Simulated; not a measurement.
# K2Pt: substituted relatives

Computed with an electronic-structure code (DFT PBE, scalar-relativistic, plane waves, PAW, unless a step's input says otherwise).

### 1 The structure to begin with

It takes space group Fm-3m (No. 225, cubic). Conventional cell: a = 7.665 Å, b = 7.665 Å, c = 7.665 Å, α = 90.00°, β = 90.00°, γ = 90.00°. Around K (site symmetry -43m) lie 4 Pt at 3.32 Å. Pt (site symmetry m-3m) has 8 K at 3.32 Å as nearest neighbours.

Coordinates:

```xyz
3
Lattice="0.0000 3.8326 3.8326 3.8326 0.0000 3.8326 3.8326 3.8326 0.0000" Properties=species:S:1:pos:R:3 pbc="T T T"
K     5.7488    5.7488    5.7488
K     1.9163    1.9163    1.9163
Pt    0.0000    0.0000    0.0000
```

It goes back to a database entry, which need not be the stable form.

It is the result of an earlier relaxation at this level (volume 37.53 Å³/atom; gap on the mesh: 1.32 eV).

### 2 The substitution K → Ag

Ag2Pt starts from the relaxed positions of K2Pt, with all lengths scaled by 0.847 from the atoms' radii.

### 3 Probe: one point on a coarse mesh (Ag2Pt)

input.yaml reads:

```yaml
crystal:
  lattice:
    - [0.0, 3.2443736599, 3.2443736599]
    - [3.2443736599, 0.0, 3.2443736599]
    - [3.2443736599, 3.2443736599, 0.0]
  atoms:
    - { symbol: Ag, position: [0.75, 0.75, 0.75] }
    - { symbol: Ag, position: [0.25, 0.25, 0.25] }
    - { symbol: Pt, position: [0.0, 0.0, 0.0] }
basis:
  ecutwfc: 420
kpoints:
  mp_grid: { grid: [6, 6, 6] }
hamiltonian:
  xc: pbe
scf:
  occupations: { method: gaussian, width: 0.1 }
output:
  forces: true
  stress: true
  eigenvalues: true
```

Launch:

```console
dft run input.yaml --threads 1 --pin off --max-ram 1331MiB --backend cpu --events-out ev --progress --plain --runs-dir out
```

What time and memory should one allow on 1 thread of an x86-64 CPU, shared host?

About 1.6 s, with a peak of 0.46 GiB.
